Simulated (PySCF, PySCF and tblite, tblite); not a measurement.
# methyl thiophene-2-carboxylate (C6H6O2S): a path driven as rotation about a bond, and NMR exchange, part 2 of 2

PySCF and tblite. Atoms count from 0. Earlier steps stand in the parts before.

## 9. The path in numbers

Job settings and geometry (Å):

```
{"job": {"smiles": "COC(=O)c1cccs1", "charge": 0, "mult": 1, "motion": "rotation", "what": "ester", "atoms": [2, 1], "drives": [{"terms": [["t", [3, 2, 1, 0], 0.5], ["t", [4, 2, 1, 0], 0.5]], "by": 180, "n": 12}], "study": "path", "level": {"kind": "nmr", "xc": "PBE0", "basis": "pcSseg-1"}, "fields": [60, 300, 900], "first": 2, "seed": 287, "kind": "path"}, "charge": 0, "multiplicity": 1}
C     -3.032414     0.558069    -0.203106
O     -1.619183     0.676237    -0.212941
C     -0.938792    -0.364736     0.297768
O     -1.463095    -1.355016     0.746796
C      0.501112    -0.142730     0.238657
C      1.484418    -0.994657     0.670918
C      2.774259    -0.476170     0.468645
C      2.752358     0.756488    -0.111688
S      1.162233     1.311698    -0.424373
H     -3.396425     0.443233     0.820164
H     -3.344271    -0.311432    -0.785775
H     -3.416097     1.473508    -0.645717
H      1.266603    -1.949554     1.113015
H      3.677284    -0.991957     0.740683
H      3.587596     1.375008    -0.375343
```

The log of the run:

```text
stationary points (kcal/mol above the start)
  n  kind          group   xTB      DFT    lowest mode
  0  minimum      Cs       0.00     0.00      47.0
  1  saddle       C1      13.35    12.64    -125.0
  2  minimum      Cs       8.67    11.99      17.8

GFN2-xTB energies: T/K, barrier G, reaction G (kcal/mol), k forward, k back (1/s)
 150.00    13.07     8.96   5.61e-07   6.27e+06
 200.00    13.16     9.00     0.0348   2.36e+08
 250.00    13.25     9.03         27   2.11e+09
 298.15    13.35     9.05   2.03e+03   8.75e+09
 350.00    13.46     9.06   5.72e+04   2.61e+10
 400.00    13.58     9.07   6.37e+05   5.75e+10
 500.00    13.82     9.06    1.9e+07   1.73e+11

PBE0/pcSseg-1 + D3(BJ) energies: T/K, barrier G, reaction G (kcal/mol), k forward, k back (1/s)
 150.00    12.36    12.27   6.05e-06   4.63e+12
 200.00    12.45    12.32      0.207   5.95e+12
 250.00    12.54    12.35        113   7.01e+12
 298.15    12.64    12.37   6.72e+03   7.84e+12
 350.00    12.75    12.38   1.59e+05   8.55e+12
 400.00    12.87    12.39   1.56e+06   9.12e+12
 500.00    13.11    12.37   3.89e+07   9.97e+12
```

Barriers by level (kcal/mol; entropies in cal/(mol K)). Zero-point and thermal terms come from xTB in every row. ΔG‡ leaves symmetry out; the rate counts equivalent paths (a factor of 2); effective ΔG‡, where given, is the barrier that would give that rate by Eyring's equation alone:

```tsv
level	ΔE‡	with zero-point	ΔH‡	ΔS‡	ΔG‡ (298 K)	ΔE of reaction	k at 298 K (1/s)	effective ΔG‡
GFN2-xTB	13.35	12.89	12.44	-3.1	13.35	8.67	2e+03	12.94
PBE0/pcSseg-1 + D3(BJ)	12.64	12.18	11.73	-3.1	12.64	11.99	6.7e+03	12.23
```

Sites that the driver pairs across this motion, and where their lines would merge (no couplings; faster rotations or exchange between molecules can average them sooner):

```tsv
nucleus	sites: shielding (ppm)	proton frequency (MHz)	spread (Hz)	coalescence (K)	lines at 298 K
17O	O3: -71.2; O3 (end): -103.8	900	3971	not given	–
13C	C5: 46.9; C5 (end): 39.1	900	1766	not given	–
13C	C4: 44.8; C4 (end): 50.9	900	1394	not given	–
13C	C0: 133.2; C0 (end): 129.7	900	785	not given	–
13C	C2: 18.7; C2 (end): 21.8	900	692	not given	–
17O	O1: 154.9; O1 (end): 159.2	900	523	not given	–
1H	H12: 23.59; H12 (end): 23.12	900	419	not given	–
1H	H9, H10, H11: 27.67; H9, H10, H11 (end): 27.30	900	333	not given	–
```

A dash: the driver gave no coalescence for this row (it judged the minor form too scarce).

Rows that set an atom against itself at the end compare its shielding in the two forms.

Lines of quadrupolar nuclei are broad, so their coalescence could hardly be seen.

## 10. Shieldings, start: PBE0/6-31G*

Job settings and geometry (Å):

```
{"job": {"kind": "nmr", "xc": "PBE0", "basis": "6-31G*", "pop": false}, "charge": 0, "multiplicity": 1}
C     -3.032414     0.558069    -0.203106
O     -1.619183     0.676237    -0.212941
C     -0.938792    -0.364736     0.297768
O     -1.463095    -1.355016     0.746796
C      0.501112    -0.142730     0.238657
C      1.484418    -0.994657     0.670918
C      2.774259    -0.476170     0.468645
C      2.752358     0.756488    -0.111688
S      1.162233     1.311698    -0.424373
H     -3.396425     0.443233     0.820164
H     -3.344271    -0.311432    -0.785775
H     -3.416097     1.473508    -0.645717
H      1.266603    -1.949554     1.113015
H      3.677284    -0.991957     0.740683
H      3.587596     1.375008    -0.375343
```

The log of the run:

```text
coarse grid: 14032 points
cycle   1  E = -780.2281484059  dE =  1.822e+00  |g| = 8.771e-01  |ddm| = 4.190e+00
cycle   2  E = -779.8513134288  dE =  3.768e-01  |g| = 1.636e+00  |ddm| = 2.171e+00
cycle   3  E = -780.3670560091  dE = -5.157e-01  |g| = 2.814e-01  |ddm| = 1.641e+00
cycle   4  E = -780.3821444817  dE = -1.509e-02  |g| = 8.645e-02  |ddm| = 2.924e-01
cycle   5  E = -780.3834478230  dE = -1.303e-03  |g| = 1.985e-02  |ddm| = 6.823e-02
cycle   6  E = -780.3835365213  dE = -8.870e-05  |g| = 6.553e-03  |ddm| = 2.483e-02
cycle   7  E = -780.3835467413  dE = -1.022e-05  |g| = 1.717e-03  |ddm| = 8.840e-03
cycle   8  E = -780.3835473815  dE = -6.402e-07  |g| = 7.115e-04  |ddm| = 2.490e-03
final grid: 133648 points
cycle   9  E = -780.2937789424  dE = -7.953e-06  |g| = 1.324e-02  |ddm| = 2.899e-02
cycle  10  E = -780.2937172419  dE =  6.170e-05  |g| = 2.105e-02  |ddm| = 3.211e-02
cycle  11  E = -780.2938191487  dE = -1.019e-04  |g| = 1.987e-03  |ddm| = 2.172e-02
cycle  12  E = -780.2938200003  dE = -8.516e-07  |g| = 4.450e-04  |ddm| = 1.932e-03
cycle  13  E = -780.2938200387  dE = -3.844e-08  |g| = 1.597e-04  |ddm| = 5.533e-04
cycle  14  E = -780.2938200438  dE = -5.087e-09  |g| = 5.074e-05  |ddm| = 1.698e-04
cycle  15  E = -780.2938200443  dE = -5.218e-10  |g| = 2.199e-05  |ddm| = 6.494e-05
converged SCF energy = -780.2938200443

GIAO shielding tensors (ppm)
atom      isotropic    diamagn.    paramagn.     s11        s22        s33       span
  0 C      145.547     242.209     -96.663    118.118    131.405    187.116     68.998
  1 O      178.173     398.396    -220.224     22.163    237.589    274.767    252.604
  2 C       43.474     247.936    -204.462    -42.219     81.828     90.812    133.032
  3 O      -28.795     401.130    -429.925   -264.270   -158.857    336.742    601.012
  4 C       63.569     263.408    -199.840      3.009     59.339    128.358    125.349
  5 C       68.466     257.727    -189.261     -5.041     44.218    166.222    171.263
  6 C       76.546     257.924    -181.378      6.941     59.593    163.104    156.162
  7 C       66.198     266.281    -200.083    -16.327     58.991    155.931    172.258
  8 S      333.524    1061.979    -728.454    212.014    333.268    455.292    243.277
  9 H       28.351      27.543       0.808     24.513     26.248     34.292      9.779
 10 H       28.352      27.740       0.612     24.514     26.248     34.293      9.780
 11 H       28.753      28.118       0.635     24.724     27.587     33.949      9.224
 12 H       24.474      31.412      -6.938     21.065     24.516     27.840      6.775
 13 H       25.353      27.856      -2.503     22.021     25.773     28.265      6.244
 14 H       25.253      28.914      -3.661     22.103     25.505     28.150      6.046
```

Run time: 16 s. Hardware: 1 thread of Arm Neoverse V2, shared host; peak memory 0.74 GiB.

Key values: HOMO -6.97 eV, LUMO -1.24 eV; dipole 1.66 D.

## 11. Single-point energy, saddle of leg 1: PBE0/6-31G*

Job settings and geometry (Å):

```
{"job": {"kind": "sp", "xc": "PBE0", "basis": "6-31G*", "pop": false}, "charge": 0, "multiplicity": 1}
C     -2.542677     0.789953    -0.187945
O     -1.904878    -0.144986    -1.038008
C     -1.016753    -1.006184    -0.432103
O     -1.304495    -2.151217    -0.208632
C      0.300122    -0.442583    -0.163137
C      1.336189    -1.057997     0.497366
C      2.493098    -0.266138     0.548812
C      2.329298     0.934338    -0.077493
S      0.763938     1.126562    -0.737672
H     -1.819484     1.383091     0.380994
H     -3.218594     0.279608     0.505554
H     -3.115471     1.443590    -0.842383
H      1.243291    -2.041031     0.921392
H      3.408777    -0.569579     1.023044
H      3.047639     1.722573    -0.189787
```

The log of the run:

```text
coarse grid: 14032 points
cycle   1  E = -780.1910740333  dE =  1.814e+00  |g| = 9.165e-01  |ddm| = 4.175e+00
cycle   2  E = -779.7258299124  dE =  4.652e-01  |g| = 1.777e+00  |ddm| = 2.495e+00
cycle   3  E = -780.3485285791  dE = -6.227e-01  |g| = 2.605e-01  |ddm| = 1.902e+00
cycle   4  E = -780.3614246602  dE = -1.290e-02  |g| = 9.377e-02  |ddm| = 3.106e-01
cycle   5  E = -780.3629747213  dE = -1.550e-03  |g| = 2.074e-02  |ddm| = 8.406e-02
cycle   6  E = -780.3630739878  dE = -9.927e-05  |g| = 6.896e-03  |ddm| = 2.622e-02
cycle   7  E = -780.3630841455  dE = -1.016e-05  |g| = 2.048e-03  |ddm| = 7.481e-03
cycle   8  E = -780.3630850327  dE = -8.872e-07  |g| = 7.712e-04  |ddm| = 2.456e-03
final grid: 133648 points
cycle   9  E = -780.2732106591  dE = -2.560e-06  |g| = 1.432e-02  |ddm| = 2.917e-02
cycle  10  E = -780.2731238012  dE =  8.686e-05  |g| = 2.422e-02  |ddm| = 3.637e-02
cycle  11  E = -780.2732574009  dE = -1.336e-04  |g| = 2.532e-03  |ddm| = 2.483e-02
cycle  12  E = -780.2732586657  dE = -1.265e-06  |g| = 4.909e-04  |ddm| = 2.258e-03
cycle  13  E = -780.2732587162  dE = -5.058e-08  |g| = 1.569e-04  |ddm| = 6.991e-04
cycle  14  E = -780.2732587216  dE = -5.363e-09  |g| = 5.287e-05  |ddm| = 1.800e-04
cycle  15  E = -780.2732587222  dE = -5.798e-10  |g| = 2.110e-05  |ddm| = 6.671e-05
converged SCF energy = -780.2732587222
```

Wall time 8.4 s (1 thread of Arm Neoverse V2, shared host); peak memory 0.6 GiB.

This run: HOMO -7.15 eV, LUMO -1.58 eV; dipole 3.79 D.

## 12. Shieldings, end: PBE0/6-31G*

Job settings and geometry (Å):

```
{"job": {"kind": "nmr", "xc": "PBE0", "basis": "6-31G*", "pop": false}, "charge": 0, "multiplicity": 1}
C     -2.446021     0.836507    -0.152230
O     -2.269395    -0.557496    -0.040016
C     -1.084354    -1.164199     0.123204
O     -1.080993    -2.369541     0.207720
C      0.188826    -0.429644     0.201591
C      1.377703    -1.097719     0.377156
C      2.496818    -0.252230     0.428006
C      2.161940     1.059619     0.291210
S      0.477390     1.282529     0.098562
H     -2.109775     1.360684     0.746048
H     -3.519692     0.978907    -0.269502
H     -1.932258     1.240803    -1.028244
H      1.415177    -2.168168     0.464504
H      3.505116    -0.599940     0.560063
H      2.805334     1.917447     0.290964
```

The log of the run:

```text
coarse grid: 14032 points
cycle   1  E = -780.1853513469  dE =  1.862e+00  |g| = 9.308e-01  |ddm| = 4.162e+00
cycle   2  E = -779.5958188439  dE =  5.895e-01  |g| = 1.926e+00  |ddm| = 2.837e+00
cycle   3  E = -780.3452260589  dE = -7.494e-01  |g| = 2.973e-01  |ddm| = 2.265e+00
cycle   4  E = -780.3615150204  dE = -1.629e-02  |g| = 1.128e-01  |ddm| = 3.403e-01
cycle   5  E = -780.3637221894  dE = -2.207e-03  |g| = 2.679e-02  |ddm| = 9.927e-02
cycle   6  E = -780.3638916904  dE = -1.695e-04  |g| = 9.017e-03  |ddm| = 3.499e-02
cycle   7  E = -780.3639085395  dE = -1.685e-05  |g| = 3.162e-03  |ddm| = 1.067e-02
cycle   8  E = -780.3639107643  dE = -2.225e-06  |g| = 1.217e-03  |ddm| = 3.948e-03
final grid: 133648 points
cycle   9  E = -780.2745241290  dE = -6.205e-06  |g| = 1.394e-02  |ddm| = 3.348e-02
cycle  10  E = -780.2744503128  dE =  7.382e-05  |g| = 2.256e-02  |ddm| = 3.578e-02
cycle  11  E = -780.2745694395  dE = -1.191e-04  |g| = 2.357e-03  |ddm| = 2.401e-02
cycle  12  E = -780.2745705439  dE = -1.104e-06  |g| = 4.737e-04  |ddm| = 2.251e-03
cycle  13  E = -780.2745705879  dE = -4.400e-08  |g| = 1.532e-04  |ddm| = 5.925e-04
cycle  14  E = -780.2745705927  dE = -4.789e-09  |g| = 5.207e-05  |ddm| = 1.729e-04
cycle  15  E = -780.2745705932  dE = -5.602e-10  |g| = 2.193e-05  |ddm| = 6.590e-05
converged SCF energy = -780.2745705932

GIAO shielding tensors (ppm)
atom      isotropic    diamagn.    paramagn.     s11        s22        s33       span
  0 C      141.711     248.622    -106.912    120.208    122.079    182.845     62.637
  1 O      180.139     390.561    -210.422      9.147    258.359    272.911    263.763
  2 C       45.136     244.934    -199.798    -35.769     85.036     86.142    121.911
  3 O      -58.051     398.341    -456.393   -305.030   -163.151    294.027    599.057
  4 C       68.131     264.774    -196.644     -0.168     66.437    138.124    138.292
  5 C       61.248     257.254    -196.006    -12.666     37.078    159.333    171.999
  6 C       76.813     258.242    -181.429      3.807     56.582    170.050    166.242
  7 C       66.242     266.658    -200.416    -18.249     65.104    151.873    170.122
  8 S      344.985    1062.101    -717.116    238.411    343.607    452.935    214.524
  9 H       28.123      30.017      -1.894     24.100     28.405     31.865      7.765
 10 H       28.191      28.764      -0.573     23.679     27.354     33.540      9.861
 11 H       28.118      30.228      -2.109     24.056     28.440     31.859      7.803
 12 H       24.016      30.984      -6.967     20.048     24.310     27.691      7.643
 13 H       25.213      28.115      -2.901     21.960     25.642     28.038      6.078
 14 H       25.132      29.617      -4.484     21.874     25.554     27.970      6.096
```

It took 16 s on 1 thread of Arm Neoverse V2, shared host; peak memory 0.75 GiB.

This run: HOMO -7.11 eV, LUMO -1.35 eV; dipole 4.37 D.

## 13. Second level: PBE0/6-31G* + D3(BJ)

Job settings and geometry (Å):

```
{"job": {"smiles": "COC(=O)c1cccs1", "charge": 0, "mult": 1, "motion": "rotation", "what": "ester", "atoms": [2, 1], "drives": [{"terms": [["t", [3, 2, 1, 0], 0.5], ["t", [4, 2, 1, 0], 0.5]], "by": 180, "n": 12}], "study": "path", "level": {"kind": "nmr", "xc": "PBE0", "basis": "6-31G*", "wide": true}, "fields": [60, 300, 900], "first": 2, "seed": 287, "kind": "pathvar"}, "charge": 0, "multiplicity": 1}
C     -3.032414     0.558069    -0.203106
O     -1.619183     0.676237    -0.212941
C     -0.938792    -0.364736     0.297768
O     -1.463095    -1.355016     0.746796
C      0.501112    -0.142730     0.238657
C      1.484418    -0.994657     0.670918
C      2.774259    -0.476170     0.468645
C      2.752358     0.756488    -0.111688
S      1.162233     1.311698    -0.424373
H     -3.396425     0.443233     0.820164
H     -3.344271    -0.311432    -0.785775
H     -3.416097     1.473508    -0.645717
H      1.266603    -1.949554     1.113015
H      3.677284    -0.991957     0.740683
H      3.587596     1.375008    -0.375343
```

The log of the run:

```text
stationary points (kcal/mol above the start)
  n  kind          group   xTB      DFT    lowest mode
  0  minimum      Cs       0.00     0.00      47.0
  1  saddle       C1      13.35    12.44    -125.0
  2  minimum      Cs       8.67    11.50      17.8

GFN2-xTB energies: T/K, barrier G, reaction G (kcal/mol), k forward, k back (1/s)
 150.00    13.07     8.96   5.61e-07   6.27e+06
 200.00    13.16     9.00     0.0348   2.36e+08
 250.00    13.25     9.03         27   2.11e+09
 298.15    13.35     9.05   2.03e+03   8.75e+09
 350.00    13.46     9.06   5.72e+04   2.61e+10
 400.00    13.58     9.07   6.37e+05   5.75e+10
 500.00    13.82     9.06    1.9e+07   1.73e+11

PBE0/pcSseg-1 + D3(BJ) energies: T/K, barrier G, reaction G (kcal/mol), k forward, k back (1/s)
 150.00    12.36    12.27   6.05e-06   4.63e+12
 200.00    12.45    12.32      0.207   5.95e+12
 250.00    12.54    12.35        113   7.01e+12
 298.15    12.64    12.37   6.72e+03   7.84e+12
 350.00    12.75    12.38   1.59e+05   8.55e+12
 400.00    12.87    12.39   1.56e+06   9.12e+12
 500.00    13.11    12.37   3.89e+07   9.97e+12

PBE0/6-31G* + D3(BJ) energies: T/K, barrier G, reaction G (kcal/mol), k forward, k back (1/s)
 150.00    12.17    11.78   1.18e-05   1.73e+12
 200.00    12.25    11.83      0.341   2.85e+12
 250.00    12.35    11.86        168   3.89e+12
 298.15    12.44    11.88   9.39e+03   4.78e+12
 350.00    12.56    11.89   2.11e+05   5.62e+12
 400.00    12.67    11.90      2e+06   6.31e+12
 500.00    12.91    11.88   4.74e+07   7.43e+12
```

Barriers by level (kcal/mol; entropies in cal/(mol K)). Zero-point and thermal terms come from xTB in every row. ΔG‡ leaves symmetry out; the rate counts equivalent paths (a factor of 2); effective ΔG‡, where given, is the barrier that would give that rate by Eyring's equation alone:

```tsv
level	ΔE‡	with zero-point	ΔH‡	ΔS‡	ΔG‡ (298 K)	ΔE of reaction	k at 298 K (1/s)	effective ΔG‡
GFN2-xTB	13.35	12.89	12.44	-3.1	13.35	8.67	2e+03	12.94
PBE0/pcSseg-1 + D3(BJ)	12.64	12.18	11.73	-3.1	12.64	11.99	6.7e+03	12.23
PBE0/6-31G* + D3(BJ)	12.44	11.98	11.53	-3.1	12.44	11.50	9.4e+03	12.03
```

## 14. What came out

What follows sums up all 2 parts.

```
                               quantity                               value
       barrier (PBE0/pcSseg-1 + D3(BJ))  ΔE‡ 12.6, ΔG‡(298 K) 12.6 kcal/mol
                     barrier (GFN2-xTB)                   ΔE‡ 13.3 kcal/mol
                          rate at 298 K                         6.7e+03 s⁻¹
                        end of the path        12.0 kcal/mol from the start
stages that failed or stayed incomplete                                   1
```

In words: DFT puts the top 12.6 kcal/mol above the start (xTB: 13.3); the rate from the DFT barrier is 6.7e+03 s⁻¹ at 298 K. An error of 1.4 kcal/mol changes that rate tenfold. PBE0/6-31G* + D3(BJ) moves the barrier from 12.6 to 12.4 kcal/mol.
